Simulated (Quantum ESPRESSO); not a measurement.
Runs of Quantum ESPRESSO 7.5 on MoSe. It takes space group Pm-3m (No. 221, cubic). Conventional cell: a = 3.500 Å, b = 3.500 Å, c = 3.500 Å, α = 90.00°, β = 90.00°, γ = 90.00°. Mo (site symmetry m-3m) is surrounded by 8 Se at 3.03 Å. Se (site symmetry m-3m) has 8 Mo at 3.03 Å as nearest neighbours. The cell was built by a generator and needn't be a form met in nature.

```csv
task,level,potentials or basis,U,cell,k mesh,cutoff (eV),mixing beta,form of the LDA correlation,hubbard projectors,mesh quality,gap on the mesh (eV),pressure (GPa)
phonons,PBE,GBRV 1.5 PBE,-,relaxed,"4 × 4 × 4, shifted",612,0.5,-,-,coarse,none,-0.2
phonons,vdW-DF-cx,PseudoDojo 0.4.1 SR PBE standard,-,relaxed,"4 × 4 × 4, shifted",1170,0.5,-,-,coarse,none,0.0
phonons,LDA,GBRV 1.5 LDA,-,relaxed,"4 × 4 × 4, shifted",612,0.5,PZ81,-,coarse,none,-0.2
single point,PBE,SG15 PBE 1.2,-,as given,5 × 5 × 5,952,0.5,-,-,coarse,none,(a)
phonons,PW91,PseudoDojo 0.4.1 SR PBE standard,-,relaxed,"4 × 4 × 4, shifted",1170,0.5,-,-,coarse,none,0.0
phonons,BLYP,PseudoDojo 0.4.1 SR PBE standard,-,relaxed,"4 × 4 × 4, shifted",1170,0.5,-,-,coarse,none,0.0
single point,LDA+U,SSSP 1.3 efficiency PBE,Mo d U = 5 eV,as given,8 × 8 × 8,816,0.3,PZ81,ortho-atomic,not flagged,(b),-15.2
single point,LDA+U,SSSP 1.3 efficiency PBE,Mo d U = 8 eV,as given,8 × 8 × 8,816,0.3,PZ81,ortho-atomic,not flagged,none,-29.7
phonons,PBEsol,GBRV 1.5 PBEsol,-,relaxed,"4 × 4 × 4, shifted",612,0.5,-,-,coarse,none,-0.2
single point,LDA+U,SSSP 1.3 efficiency PBE,Mo d U = 4 eV,as given,8 × 8 × 8,816,0.3,PZ81,ortho-atomic,not flagged,0.89,-17.7
phonons,PBEsol,PseudoDojo 0.4.1 SR PBEsol standard,-,relaxed,"4 × 4 × 4, shifted",1170,0.5,-,-,coarse,none,0.0
single point,LDA+U,SSSP 1.3 efficiency PBE,Mo d U = 6 eV,as given,8 × 8 × 8,816,0.3,PZ81,ortho-atomic,not flagged,none,-26.0
```

Alike in all rows: no spin polarisation; smearing fermi-dirac 0.05 eV.

**Question.** Fill in the values left out.

**Answer.** (a) -25.5; (b) 0.86.

Caveats: some runs use coarse meshes; the mesh is thin for the phonons of a metal (some runs); the potentials were made for another functional, which shifts forces and pressure (some runs); before the sum rule the acoustic modes lie tens of cm⁻¹ from zero, a sign that the density grid also shifts the optical modes (some runs); U without spin polarisation on a metal has little footing (some runs); so large a pressure means that the cell lies far from this level's equilibrium, or that cutoff or potentials fall short (some runs); the pressure on the cell as given is tens of GPa (some runs).

A k mesh can miss the band edges, and the runs leave out spin-orbit coupling on Mo, Se.

A gap of «none» marks a metal or a gap under the smearing width.

Not every run made on this cell is shown here.

Run times: 12 timed runs behind this took 4 s to 6.5 min of wall time each (median 80 s), on 1 to 2 threads or MPI ranks of various Arm Neoverse and Intel Xeon processors. Among them: PBE single point (2 atoms), 4 s on 2 MPI ranks; LDA+U single point (4 runs, 2 atoms), 33 to 96 s each on one thread; PBEsol phonon run (2 runs), 78 to 81 s each on one thread; PBE phonon run, 81 s on one thread; BLYP phonon run, 1.7 min on one thread; vdW-DF-cx phonon run, 6.5 min on one thread. The times give a sense of scale, and aren't a controlled comparison. The hosts were shared with other jobs, which can slow a run.
